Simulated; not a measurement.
# Ba2PtF6 (element-swapped structure): how the settings move a single-point run, part 2 of 2

How sensitive is a single-point run of Ba2PtF6 (element-swapped structure) to its settings? A reference run comes first, then four runs with altered input.

Reference level DFT r2SCAN, plane waves, PAW, scalar-relativistic, no spin polarisation. Earlier steps stand in the parts before.

## 5. Variant: lower_state_search off, preconditioner kerker_dos

The input, input.yaml:

```yaml
crystal:
  lattice:
    - [0.0, 4.171355, 4.171355]
    - [4.171355, 0.0, 4.171355]
    - [4.171355, 4.171355, 0.0]
  atoms:
    - { symbol: Ba, position: [0.25, 0.25, 0.25] }
    - { symbol: Ba, position: [0.75, 0.75, 0.75] }
    - { symbol: Pt, position: [0.0, 0.0, 0.0] }
    - { symbol: F, position: [0.76, 0.24, 0.24] }
    - { symbol: F, position: [0.24, 0.76, 0.24] }
    - { symbol: F, position: [0.24, 0.76, 0.76] }
    - { symbol: F, position: [0.76, 0.24, 0.76] }
    - { symbol: F, position: [0.24, 0.24, 0.76] }
    - { symbol: F, position: [0.76, 0.76, 0.24] }
  symmetry: { tolerance: 0.0003 }
kpoints:
  mp_grid: { grid: [4, 4, 4], shift: [0, 0, 0] }
magnetization:
  spin_polarized: false
scf:
  occupations: { method: fermi_dirac }
  lower_state_search: "off"
  mixing: { preconditioner: kerker_dos }
hamiltonian:
  pseudopotentials: { kind: paw }
  xc: r2scan
basis:
  ecutwfc: 500
output:
  forces: true
  stress: true
  eigenvalues: true
  write_density: true
  write_potential: true
  elf: true
  volumetric_format: npy
```

Run with:

```console
dft run input.yaml --threads 1 --pin off --max-ram 2560MiB --backend cpu --events-out ev --progress --plain --runs-dir out
```

The program printed (excerpt; [...] marks lines left out):

```text
Warning: RAYON_NUM_THREADS=1 ignored (pool sized by the plan → 1); use --threads N
[...]
Pseudopotentials: kind: paw
Pseudopotential: Ba, paw, valence charge 10, recommended cutoff 500 eV (meta_gga), Ba.paw
Pseudopotential: Pt, paw, valence charge 18, recommended cutoff 500 eV (meta_gga), Pt.paw
Pseudopotential: F, paw, valence charge 7, recommended cutoff 500 eV (meta_gga), F.paw
Functional definition: r2SCAN
[...]
Crystal: 9 atoms, lattice volume = 145.165 Å³
Basis set: ecut = 500 eV, 3695 PW (Γ), exchange–correlation on 180×180×180 points (64 copies of the dense FFT grid, shifted against one another)
Bands: 49, of which v1, the nominal top of the filled ones, is band 40 counted from 1 (39 counted from 0)
Symmetry: 48 space group operations
Space group: Fm-3m (ITA 225), of the structure as read, at distance tolerance 1.6e-3 Å
k-points: 8 of 64
[...]
SCF converged after 10 iterations
Free energy (F): -29331.040895 eV
[...]
E sigma→0 (E₀):  -29330.933791 eV
Entropy (-TS):   -0.214208 eV (-23.801 meV/atom)
Fermi energy:    11.499074 eV
[...]
--- Forces (eV/Å), atoms counted from 1 ---
  atom   1  Ba    -0.00000000     0.00000000     0.00000000
  atom   2  Ba    -0.00000000     0.00000000     0.00000000
  atom   3  Pt    -0.00000000     0.00000000    -0.00000000
  atom   4  F      3.25308643     0.00000000     0.00000000
  atom   5  F     -0.00000000     3.25308643     0.00000000
  atom   6  F     -3.25308643    -0.00000000    -0.00000000
  atom   7  F      0.00000000    -3.25308643    -0.00000000
  atom   8  F      0.00000000    -0.00000000     3.25308643
[...]
--- Stress (GPa, compression-positive) ---
       10.776946      -0.000000       0.000000
        0.000000      10.776946      -0.000000
        0.000000       0.000000      10.776946
  P = ⅓ Tr σ = 10.7769 GPa (107.769 kbar)
--- Band table (eV; the first three rows and the last of 8) ---
[...]
```

Run time: 18 s. Hardware: 1 thread of Arm Neoverse V1, shared host; peak memory 0.81 GiB.

The changed input (search for lower states and mixing) leaves the energy the same to the digits printed.

## 6. Changing settings: pseudopotentials.kind nc, dispersion d3bjatm, ecutrho_ratio 9

The input, input.yaml:

```yaml
crystal:
  lattice:
    - [0.0, 4.171355, 4.171355]
    - [4.171355, 0.0, 4.171355]
    - [4.171355, 4.171355, 0.0]
  atoms:
    - { symbol: Ba, position: [0.25, 0.25, 0.25] }
    - { symbol: Ba, position: [0.75, 0.75, 0.75] }
    - { symbol: Pt, position: [0.0, 0.0, 0.0] }
    - { symbol: F, position: [0.76, 0.24, 0.24] }
    - { symbol: F, position: [0.24, 0.76, 0.24] }
    - { symbol: F, position: [0.24, 0.76, 0.76] }
    - { symbol: F, position: [0.76, 0.24, 0.76] }
    - { symbol: F, position: [0.24, 0.24, 0.76] }
    - { symbol: F, position: [0.76, 0.76, 0.24] }
  symmetry: { tolerance: 0.0003 }
kpoints:
  mp_grid: { grid: [4, 4, 4], shift: [0, 0, 0] }
magnetization:
  spin_polarized: false
scf:
  occupations: { method: fermi_dirac }
hamiltonian:
  pseudopotentials: { kind: nc }
  xc: r2scan
  dispersion: d3bjatm
basis:
  ecutwfc: 500
  ecutrho_ratio: 9
output:
  forces: true
  stress: true
  eigenvalues: true
  write_density: true
  write_potential: true
  elf: true
  volumetric_format: npy
```

Run with:

```console
dft run input.yaml --threads 1 --pin off --max-ram 2560MiB --backend cpu --events-out ev --progress --plain --runs-dir out
```

The program printed (excerpt; [...] marks lines left out):

```text
Warning: basis.ecutwfc = 500 eV is below the records' recommended 1250 eV, and the density's cutoff is lower with it unless basis.ecutrho_ratio is high enough to keep the records' density cutoff: compare with a run at a higher cutoff
Warning: basis.ecutrho_ratio = 9 (ecutrho = 4500 eV) is below the records' recommended 5000 eV
Warning: RAYON_NUM_THREADS=1 ignored (pool sized by the plan → 1); use --threads N
[...]
Pseudopotentials: kind: nc
Pseudopotential: Ba, nc, valence charge 10, recommended cutoff 680 eV (normal), Ba.nc.paw
Pseudopotential: Pt, nc, valence charge 18, recommended cutoff 1142.878222 eV (normal), Pt.nc.paw
Pseudopotential: F, nc, valence charge 7, recommended cutoff 1250 eV (normal), F.nc.paw
[... 1 set-up line as earlier in the session ...]
[...]
Crystal: 9 atoms, lattice volume = 145.165 Å³
Basis set: ecut = 500 eV, 3695 PW (Γ), exchange–correlation on 288×288×288 points (64 copies of the dense FFT grid, shifted against one another)
Bands: 49, of which v1, the nominal top of the filled ones, is band 40 counted from 1 (39 counted from 0)
[...]
SCF iter  11: F=-9745.051411 eV  HF=-9745.051411 eV  |F-HF|=2.00e-11  |Δ(HF+E_count)|=   1.26e-9  Δρ=5.52e-7  dr2=1.86e-10  dr2_τ=2.72e-10  ethr=8.60e-12  ⟨swp⟩=6.2  Hψ=2464  notcnv=0
[...]
SCF converged after 11 iterations
Free energy (F): -9745.051411 eV
[...]
E sigma→0 (E₀):  -9744.948602 eV
Entropy (-TS):   -0.205618 eV (-22.846 meV/atom)
Fermi energy:    11.637547 eV
[...]
--- Forces (eV/Å), atoms counted from 1 ---
  atom   1  Ba    -0.00000000    -0.00000000    -0.00000000
  atom   2  Ba    -0.00000000    -0.00000000    -0.00000000
  atom   3  Pt    -0.00000000     0.00000000    -0.00000000
  atom   4  F      3.84709945     0.00000000     0.00000000
  atom   5  F     -0.00000000     3.84709945    -0.00000000
  atom   6  F     -3.84709945    -0.00000000    -0.00000000
  atom   7  F      0.00000000    -3.84709945    -0.00000000
  atom   8  F     -0.00000000    -0.00000000     3.84709945
[...]
--- Stress (GPa, compression-positive) ---
       13.079356      -0.000000       0.000000
       -0.000000      13.079356      -0.000000
       -0.000000      -0.000000      13.079356
  P = ⅓ Tr σ = 13.0794 GPa (130.794 kbar)
--- Band table (eV; the first three rows and the last of 8) ---
[...]
```

Wall time 45 s (1 thread of Arm Neoverse V1, shared host); peak memory 2 GiB.

A change of potentials puts the total energy on another scale; the pressure goes from 10.8 to 13.1 GPa and the largest force goes from 3.25 to 3.85 eV/Å. The dispersion term and numerical grids changed too. The cutoff is far under what these potentials recommend, so these values carry a basis error that can be large.

## 7. All runs together

This closing draws on all 2 parts.

```csv
run,ending,energy change,pressure (GPa),gap (eV),force (eV/Å),cycles,time
reference,converged,0,10.8,0.00,3.25,9,16 s
"1: occupations.method tetrahedron, n_extra_bands 1",converged,+3.3 meV/atom (σ→0),10.6,0.00,3.21,9,13 s
"2: mp_grid.shift [0.5, 0.5, 0.5], pseudopotentials.source jth",converged,not comparable,11.7,0.00,3.36,11,18 s
"3: lower_state_search off, preconditioner kerker_dos",converged,0.0 meV/atom,10.8,0.00,3.25,10,18 s
"4: pseudopotentials.kind nc, dispersion d3bjatm, ecutrho_ratio 9",converged,not comparable,13.1,0.00,3.85,11,45 s
```

Times don't compare one to one where runs were asked for different outputs or read a saved state (see the inputs); cycles may leave out searches for a lower state.

Residual by cycle in the longest SCF loop of each run; runs are numbered as in the table. The quantity is the density residual dr2, in eV.

```csv
cycle,reference,run 1,run 2,run 3,run 4
1,0.337,0.3,23,0.337,89.7
2,0.0993,0.0835,1.96,0.119,5.71
3,0.0145,0.0128,1.02,0.0193,1.73
4,0.00529,0.00251,0.417,0.00521,1.24
5,0.00294,6.8e-4,0.0612,0.00142,0.509
6,2.5e-4,1.6e-4,0.00951,3.6e-4,0.017
7,7.8e-6,4.3e-5,0.00221,7.5e-5,0.00227
8,3.6e-7,1.6e-6,4.2e-4,8.8e-6,1.3e-4
9,9.7e-9,4.1e-8,3.0e-5,4.3e-7,7.1e-7
10,-,-,1.1e-6,5.2e-8,6.9e-9
11,-,-,4.8e-8,-,1.9e-10
```

**Reading.** Runs 2 and 4 ran under the cutoff that the potentials recommend, as the log warns, so basis error is mixed into their values, and swamps them where the cutoff is far short. Of the variants the dearest is «pseudopotentials.kind nc, dispersion d3bjatm, ecutrho_ratio 9» (45 s), the cheapest «occupations.method tetrahedron, n_extra_bands 1» (13 s), on a shared host.

The reference has limits of its own: it is run without spin, though an odd electron count or open d shells could carry moments; its mesh is coarse for a cell with so small a gap or none; the cell is far from equilibrium (11 GPa, forces up to 3.3 eV/Å), so its values aren't those of the relaxed material; the structure is made up and not relaxed.
